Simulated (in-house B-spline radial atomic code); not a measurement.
# Cn¹⁰¹⁺: excited configurations

Aim: the energies of several excited configurations of Cn¹⁰¹⁺ above a reference configuration, each from its own self-consistent run.

Program: in-house B-spline radial atomic code version 1. Level of theory: Dirac-Hartree-Fock, average of configuration, Fermi nucleus, basis-set limit. These are calculated values, not measurements, unless marked.

**1. The system**

```
element       : copernicium (Z = 112)
charge        : +101
electrons     : 11
configuration : [Ne] 3s1
Hamiltonian   : Dirac-Coulomb
nucleus       : Fermi, rms radius 6.072 fm
```

The outer shells:

[Ne] 3s1
```
[Ne] core
3s [↑ ]
```

The boxes draw the filling by Hund's rule, which heavy ions in jj coupling don't follow; these runs average over all states of the configuration.

The configuration is taken from the isoelectronic series, and need not be the lowest at this charge.

Settings, as recorded:

```ini
Z = 112
electrons = 11.0
configuration = [Ne] 3s1
hamiltonian = dirac
method = hf
spin_polarised = False
nucleus = fermi
rms_radius = 6.071585889341805
mass_number = 285
atomic_mass = 285.177227
speed_of_light = 137.035999084
```

The reference is known from an earlier run: -30230.231066 hartree in all. Up to eight levels, counted from the top:

| orbital | occupation | energy (eV) | <r> (bohr) |
| --- | --- | --- | --- |
| 1s1/2 | 2 | -204586.5 | 0.009811 |
| 2s1/2 | 2 | -50755.7 | 0.03982 |
| 2p1/2 | 2 | -49864.1 | 0.03089 |
| 2p3/2 | 4 | -38719.1 | 0.04378 |
| 3s1/2 | 1 | -20421.1 | 0.1002 |

**2. Run with [He] 2s2 2p5 3s1 7f1**

The settings differ from step 1 so:

```diff
@@ -2,3 +2,3 @@
 electrons = 11.0
-configuration = [Ne] 3s1
+configuration = [He] 2s2 2p5 3s1 7f1
 hamiltonian = dirac
```

Main fields of the result record, rounded:

```text
{
  "status": "converged",
  "iterations": 7,
  "energy [hartree]": {"total": -28778.8580208, "kinetic": 45839.4195734, "nuclear": -75768.4158754, "coulomb": 1371.58621825, "exact_exchange": -221.44793701},
  "breit [hartree]": {"gaunt": 56.33664, "retardation": -4.227036, "frequency_dependence": -1.611028},
  "qed [hartree]": {"uehling": -29.52898, "wichmann_kroll": 1.859051},
  "recoil [hartree]": 0.03794241,
  "orbitals [hartree, bohr; first row names the columns]": [
    ["name", "occ", "eps", "<r>"],
    ["1s1/2", 2.0, -7548.2402, 0.0098059],
    ["2s1/2", 2.0, -1883.7367, 0.039694],
    ["2p1/2", 1.6667, -1854.4402, 0.03076],
    ["2p3/2", 3.3333, -1441.8509, 0.043561],
    ["3s1/2", 1.0, -760.00765, 0.099619],
    ["7f5/2", 0.42857, -108.28647, 0.64576],
    ["7f7/2", 0.57143, -107.53127, 0.65093]
  ],
  "sum_r [bohr^k]": {"-1": 677.3552, "1": 1.043806, "2": 0.5017587},
  "energy_minus_base [hartree]": 1451.37305
}
```

Wall time 0.38 s (1 thread, shared host).

energy_minus_base is the energy less that of the reference run.

**3. [He] 2s2 2p5 3s1 5f1**

The settings differ from step 2 so:

```diff
@@ -2,3 +2,3 @@
 electrons = 11.0
-configuration = [He] 2s2 2p5 3s1 7f1
+configuration = [He] 2s2 2p5 3s1 5f1
 hamiltonian = dirac
```

From the record:

```text
{
  "status": "converged",
  "iterations": 7,
  "energy [hartree]": {"total": -28882.6770775, "kinetic": 45946.4128356, "nuclear": -75999.7082865, "coulomb": 1392.12559713, "exact_exchange": -221.507223757},
  "breit [hartree]": {"gaunt": 56.3451, "retardation": -4.228985, "frequency_dependence": -1.610396},
  "qed [hartree]": {"uehling": -29.52857, "wichmann_kroll": 1.859028},
  "recoil [hartree]": 0.03814253,
  "orbitals [hartree, bohr; first row names the columns]": [
    ["name", "occ", "eps", "<r>"],
    ["1s1/2", 2.0, -7546.1719, 0.0098059],
    ["2s1/2", 2.0, -1881.6737, 0.039695],
    ["2p1/2", 1.6667, -1852.3742, 0.03076],
    ["2p3/2", 3.3333, -1439.7926, 0.043562],
    ["3s1/2", 1.0, -758.09467, 0.099642],
    ["5f5/2", 0.42857, -212.85289, 0.29891],
    ["5f7/2", 0.57143, -210.78997, 0.30282]
  ],
  "sum_r [bohr^k]": {"-1": 679.4203, "1": 0.6962631, "2": 0.1286459},
  "energy_minus_base [hartree]": 1347.55399
}
```

Wall time 0.36 s (1 thread, shared host).

**4. Configuration [Ne] 6g1**

The settings differ from step 3 so:

```diff
@@ -2,3 +2,3 @@
 electrons = 11.0
-configuration = [He] 2s2 2p5 3s1 5f1
+configuration = [Ne] 6g1
 hamiltonian = dirac
```

From the record:

```text
{
  "status": "converged",
  "iterations": 7,
  "energy [hartree]": {"total": -29625.600388, "kinetic": 46793.5709402, "nuclear": -77684.2601716, "coulomb": 1515.34459317, "exact_exchange": -250.255749792},
  "breit [hartree]": {"gaunt": 60.63699, "retardation": -4.664177, "frequency_dependence": -1.957098},
  "qed [hartree]": {"uehling": -29.0911, "wichmann_kroll": 1.839137},
  "recoil [hartree]": 0.03644639,
  "orbitals [hartree, bohr; first row names the columns]": [
    ["name", "occ", "eps", "<r>"],
    ["1s1/2", 2.0, -7529.5364, 0.0098105],
    ["2s1/2", 2.0, -1873.4888, 0.039797],
    ["2p1/2", 2.0, -1841.7435, 0.030856],
    ["2p3/2", 4.0, -1431.288, 0.043728],
    ["6g7/2", 0.44444, -146.20415, 0.42376],
    ["6g9/2", 0.55556, -145.51695, 0.42657]
  ],
  "sum_r [bohr^k]": {"-1": 694.4445, "1": 0.7611566, "2": 0.2199029},
  "energy_minus_base [hartree]": 604.630678
}
```

It took 0.31 s on 1 thread, shared host.

**5. [He] 2s2 2p5 3s1 6g1**

The settings differ from step 4 so:

```diff
@@ -2,3 +2,3 @@
 electrons = 11.0
-configuration = [Ne] 6g1
+configuration = [He] 2s2 2p5 3s1 6g1
 hamiltonian = dirac
```

From the record:

```text
{
  "status": "converged",
  "iterations": 7,
  "energy [hartree]": {"total": -28816.8559022, "kinetic": 45877.0072332, "nuclear": -75851.5178613, "coulomb": 1379.08133818, "exact_exchange": -221.42661232},
  "breit [hartree]": {"gaunt": 56.33157, "retardation": -4.225829, "frequency_dependence": -1.611484},
  "qed [hartree]": {"uehling": -29.52911, "wichmann_kroll": 1.859059},
  "recoil [hartree]": 0.03801526,
  "orbitals [hartree, bohr; first row names the columns]": [
    ["name", "occ", "eps", "<r>"],
    ["1s1/2", 2.0, -7547.4993, 0.0098059],
    ["2s1/2", 2.0, -1882.9905, 0.039694],
    ["2p1/2", 1.6667, -1853.6966, 0.03076],
    ["2p3/2", 3.3333, -1441.1017, 0.04356],
    ["3s1/2", 1.0, -759.20227, 0.099616],
    ["6g7/2", 0.44444, -146.23604, 0.4236],
    ["6g9/2", 0.55556, -145.54621, 0.42642]
  ],
  "sum_r [bohr^k]": {"-1": 678.0972, "1": 0.8202476, "2": 0.2292174},
  "energy_minus_base [hartree]": 1413.37516
}
```

It took 0.37 s on 1 thread, shared host.

**6. Configuration [Ne] 4d1**

The settings differ from step 5 so:

```diff
@@ -2,3 +2,3 @@
 electrons = 11.0
-configuration = [He] 2s2 2p5 3s1 6g1
+configuration = [Ne] 4d1
 hamiltonian = dirac
```

From the record:

```text
{
  "status": "converged",
  "iterations": 7,
  "energy [hartree]": {"total": -29817.5724085, "kinetic": 47003.5524099, "nuclear": -78123.2624393, "coulomb": 1553.17166841, "exact_exchange": -251.034047494},
  "breit [hartree]": {"gaunt": 60.88321, "retardation": -4.724351, "frequency_dependence": -1.959798},
  "qed [hartree]": {"uehling": -29.08908, "wichmann_kroll": 1.839017},
  "recoil [hartree]": 0.03653938,
  "orbitals [hartree, bohr; first row names the columns]": [
    ["name", "occ", "eps", "<r>"],
    ["1s1/2", 2.0, -7525.603, 0.0098105],
    ["2s1/2", 2.0, -1869.829, 0.039805],
    ["2p1/2", 2.0, -1837.9894, 0.030863],
    ["2p3/2", 4.0, -1427.6992, 0.043742],
    ["4d3/2", 0.4, -343.23126, 0.19161],
    ["4d5/2", 0.6, -334.17101, 0.19816]
  ],
  "sum_r [bohr^k]": {"-1": 698.3641, "1": 0.5314625, "2": 0.06002197},
  "energy_minus_base [hartree]": 412.658658
}
```

Run time: 0.32 s. Hardware: 1 thread, shared host.

Radial density 4πr²n(r) and radial functions P(r) = rR(r):

| r (bohr) | 4πr²n | 2p3/2 | 4d5/2 |
| --- | --- | --- | --- |
| 0.000869 | 60.26 | 0.0337 | 0.0001 |
| 0.00124 | 85.06 | 0.0633 | 0.0002 |
| 0.00176 | 114.8 | 0.1165 | 0.0007 |
| 0.00250 | 147.1 | 0.2123 | 0.0018 |
| 0.00355 | 175.7 | 0.3801 | 0.0047 |
| 0.00504 | 191.2 | 0.6643 | 0.0123 |
| 0.00717 | 185.5 | 1.1257 | 0.0314 |
| 0.0102 | 162.3 | 1.8172 | 0.0777 |
| 0.0145 | 145.0 | 2.7369 | 0.1828 |
| 0.0206 | 157.9 | 3.7405 | 0.4007 |
| 0.0293 | 181.7 | 4.4628 | 0.7948 |
| 0.0416 | 156.5 | 4.3899 | 1.3456 |
| 0.0591 | 78.94 | 3.2905 | 1.7663 |
| 0.0841 | 18.42 | 1.6701 | 1.3577 |
| 0.120 | 1.501 | 0.4812 | -0.4035 |
| 0.170 | 5.588 | 0.0653 | -2.3037 |
| 0.241 | 5.002 | 0.0029 | -2.2660 |
| 0.343 | 0.6152 | 0.0000 | -0.8158 |
| 0.488 | 0.006825 | 0.0000 | -0.0882 |
| 0.694 | 2.956e-06 | 0.0000 | -0.0019 |

On the record's full grid the radial density has clear maxima near r = 0.0060, 0.029, 0.20 bohr.

X-ray form factor of the spherical density:

| sinθ/λ (1/Å) | f (electrons) |
| --- | --- |
| 0 | 11.000 |
| 0.1 | 10.996 |
| 0.2 | 10.982 |
| 0.3 | 10.961 |
| 0.4 | 10.930 |
| 0.6 | 10.847 |
| 0.8 | 10.735 |
| 1 | 10.601 |
| 1.4 | 10.287 |
| 1.8 | 9.948 |
| 2.5 | 9.387 |
| 4 | 8.384 |
| 6 | 6.884 |

**7. Energies above the reference**

| net move | configuration | energy above the reference (eV) | largest <r> (bohr) |
| --- | --- | --- | --- |
| 3s → 4d | [Ne] 4d1 | 11229.0 | 0.198 |
| 3s → 6g | [Ne] 6g1 | 16452.8 | 0.427 |
| 2p → 5f | [He] 2s2 2p5 3s1 5f1 | 36668.8 | 0.303 |
| 2p → 6g | [He] 2s2 2p5 3s1 6g1 | 38459.9 | 0.426 |
| 2p → 7f | [He] 2s2 2p5 3s1 7f1 | 39493.9 | 0.651 |

Quantum defects of the promoted electron, δ = n − ζ/√(−2ε) with ζ = 102 and ε its orbital energy in hartree:

| promotion | δ |
| --- | --- |
| 3s → 4d | 0.076 |
| 3s → 6g | 0.027 |
| 2p → 5f | 0.043 |
| 2p → 6g | 0.028 |
| 2p → 7f | 0.055 |

**Reading.** The lowest of them is 3s → 4d at 11229.0 eV and the highest 2p → 7f at 39493.9 eV. 3 of them lie more than 2 % above the ionisation threshold that Koopmans' theorem gives (20421.1 eV), where such states can decay by emitting an electron. Of those tabulated, the defect is largest for 4d (0.08) and least for 6g (0.03); at this charge much of the defect is relativistic. These are averages over configurations, without correlation, not spectroscopic levels.
